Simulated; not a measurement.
# ErSbPb4: what a guessed cell relaxes into

Where does this trial cell of ErSbPb4 go when cell and atoms are let free?

Method: DFT PBE, scalar-relativistic, plane waves, PAW; 4f electrons in the core of a trivalent norm-conserving potential.

## (1) The system as given

The structure is tetragonal, space group P4/mmm (No. 123). Conventional cell: a = 4.516 Å, b = 4.516 Å, c = 7.936 Å, α = 90.00°, β = 90.00°, γ = 90.00°. Er (site symmetry 4/mmm) is surrounded by 8 Pb at 3.66 Å. Sb (site symmetry 4/mmm) is surrounded by 6 Pb at 2.17 to 2.26 Å. Around Pb (site symmetry mmm) lie 2 Sb at 2.26 Å. Pb (site symmetry 4mm) is surrounded by 1 Sb at 2.17 Å.

Coordinates:

```
Er Sb Pb
1.0
     4.51558    0.00000    0.00000
     0.00000    4.51558    0.00000
     0.00000    0.00000    7.93642
Er Sb Pb
1 1 4
Cartesian
  2.2578 2.2578 3.9682
  0.0000 0.0000 0.0000
  2.2578 0.0000 0.0000
  0.0000 2.2578 0.0000
  0.0000 0.0000 2.1722
  0.0000 0.0000 5.7642
```

The cell is invented: species swapped into a database cell of AlTlF4 (P4/mmm, No. 123), with Sb on the Al sites, Er on the Tl sites and Pb on the F sites. Lengths come from tabulated atomic sizes and are only a guess.

## (2) A first look at the guess

input.yaml reads:

```yaml
crystal:
  lattice:
    - [4.51557974, 0.0, 0.0]
    - [0.0, 4.51557974, 0.0]
    - [0.0, 0.0, 7.93641745]
  atoms:
    - { symbol: Er, position: [0.5, 0.5, 0.5] }
    - { symbol: Sb, position: [0.0, 0.0, 0.0] }
    - { symbol: Pb, position: [0.5, 0.0, 0.0] }
    - { symbol: Pb, position: [0.0, 0.5, 0.0] }
    - { symbol: Pb, position: [0.0, 0.0, 0.2737] }
    - { symbol: Pb, position: [0.0, 0.0, 0.7263] }
basis:
  ecutwfc: 770
kpoints:
  mp_grid: { grid: [4, 4, 2] }
hamiltonian:
  xc: pbe
  pseudopotentials:
    kind: paw
    paw: { Er: "pseudopotentials/pbe/nc/lanthanide_3plus/Er.nc.paw" }
scf:
  occupations: { method: gaussian, width: 0.1 }
  lower_state_search: "off"
output:
  forces: true
  stress: true
  eigenvalues: true
```

Command:

```
$ dft run input.yaml --threads 1 --pin off --max-ram 2560MiB --backend cpu --events-out ev --progress --plain --runs-dir out
```

The log of the run, shortened:

```text
Warning: RAYON_NUM_THREADS=1 ignored (pool sized by the plan → 1); use --threads N
Er: read from a norm-conserving record beside PAW files; such a site has no one-centre terms, and under a hybrid no exact exchange with its core (scaled_semilocal), whatever hamiltonian.pseudopotentials.frozen_core_exchange says
[...]
Pseudopotentials: kind: paw
Pseudopotential: Er, nc, valence charge 11, recommended cutoff 761.918815 eV (normal), <dir>
Pseudopotential: Sb, paw, valence charge 15, recommended cutoff 420 eV (normal), Sb.paw
Pseudopotential: Pb, paw, valence charge 14, recommended cutoff 420 eV (normal), Pb.paw
Functional definition: PBE
[...]
Crystal: 6 atoms, lattice volume = 161.827 Å³
[...]
SCF converged after 10 iterations
Free energy (F): -55311.978618 eV
[...]
E sigma→0 (E₀):  -55311.963466 eV
Entropy (-TS):   -0.030303 eV (-5.051 meV/atom)
Fermi energy:    12.858745 eV
[...]
--- Forces (eV/Å), atoms counted from 1 ---
  atom   1  Er     0.00000000    -0.00000000     0.00000000
  atom   2  Sb     0.00000000     0.00000000     0.00000000
  atom   3  Pb     0.00000000     0.00000000     0.00000000
  atom   4  Pb     0.00000000     0.00000000     0.00000000
  atom   5  Pb     0.00000000     0.00000000    19.31756727
  atom   6  Pb     0.00000000     0.00000000   -19.31756727
[...]
--- Stress (GPa, compression-positive) ---
       67.679148       0.000000       0.000000
        0.000000      67.679148       0.000000
        0.000000       0.000000      79.985213
  P = ⅓ Tr σ = 71.7812 GPa (717.812 kbar)
--- Band table (eV; the first three rows and the last of 12) ---
[...]
```

Wall time 46 s (1 thread of Intel Xeon at 2.50GHz (Skylake/Cascade Lake), shared host); peak memory 0.65 GiB.

From the probe: pressure 71.8 GPa, largest force 19.32 eV/Å, gap on this mesh none (metal). A guess like this is first relaxed loosely on the coarse mesh.

(Continued in part 2 of 3.)
